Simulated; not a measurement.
# MnSe (Fm-3m): energies of magnetic orders

Program: an electronic-structure code. Level of theory: DFT PBE, scalar-relativistic, plane waves, PAW. These are calculated values, not measurements.

## (1) The system as given

Symmetry: Fm-3m, No. 225, cubic system. The conventional cell has a = 5.384 Å, b = 5.384 Å, c = 5.384 Å, α = 90.00°, β = 90.00°, γ = 90.00°. Around Mn (site symmetry m-3m) lie 6 Se at 2.69 Å. Se (site symmetry m-3m) is surrounded by 6 Mn at 2.69 Å.

Structure file:

```cif
data_structure
_symmetry_space_group_name_H-M 'P 1'
_symmetry_Int_Tables_number 1
_cell_length_a 3.8070
_cell_length_b 3.8070
_cell_length_c 3.8070
_cell_angle_alpha 60.000
_cell_angle_beta 60.000
_cell_angle_gamma 60.000
_cell_volume 39.02
loop_
_atom_site_label
_atom_site_type_symbol
_atom_site_fract_x
_atom_site_fract_y
_atom_site_fract_z
_atom_site_occupancy
Mn1 Mn 0.00000 0.00000 0.00000 1
Se1 Se 0.50000 0.50000 0.50000 1
```

An earlier run at PBE left this cell at 19.508 Å³/atom and -0.02 GPa (12×12×12 mesh).

## (2) Ferromagnetic, larger cell

Input file input.yaml:

```yaml
crystal:
  lattice:
    - [0.0, 2.6919824764, -2.6919824764]
    - [0.0, 2.6919824764, 2.6919824764]
    - [5.3839649528, 0.0, 0.0]
  atoms:
    - { symbol: Mn, position: [0.0, 0.0, 0.0], spin: 5.0 }
    - { symbol: Se, position: [0.0, 1.0, 0.5] }
    - { symbol: Mn, position: [0.5, 0.5, 0.5], spin: 5.0 }
    - { symbol: Se, position: [0.5, 1.5, 1.0] }
basis:
  ecutwfc: 420
  ecutrho_ratio: 4
kpoints:
  mp_grid: { grid: [8, 8, 6] }
hamiltonian:
  xc: pbe
scf:
  occupations: { method: gaussian, width: 0.05 }
  lower_state_search: "off"
output:
  forces: true
  stress: true
  eigenvalues: true
  populations: true
magnetization:
  spin_polarized: true
```

Launch:

```sh
dft run input.yaml --threads 2 --pin off --max-ram 5120MiB --backend cpu --events-out ev --progress --plain --runs-dir out
```

Q: Estimate wall time and peak memory on 2 threads of Intel Xeon 6975P-C (Granite Rapids), shared host.

About 8.6 s, with a peak of 0.59 GiB.
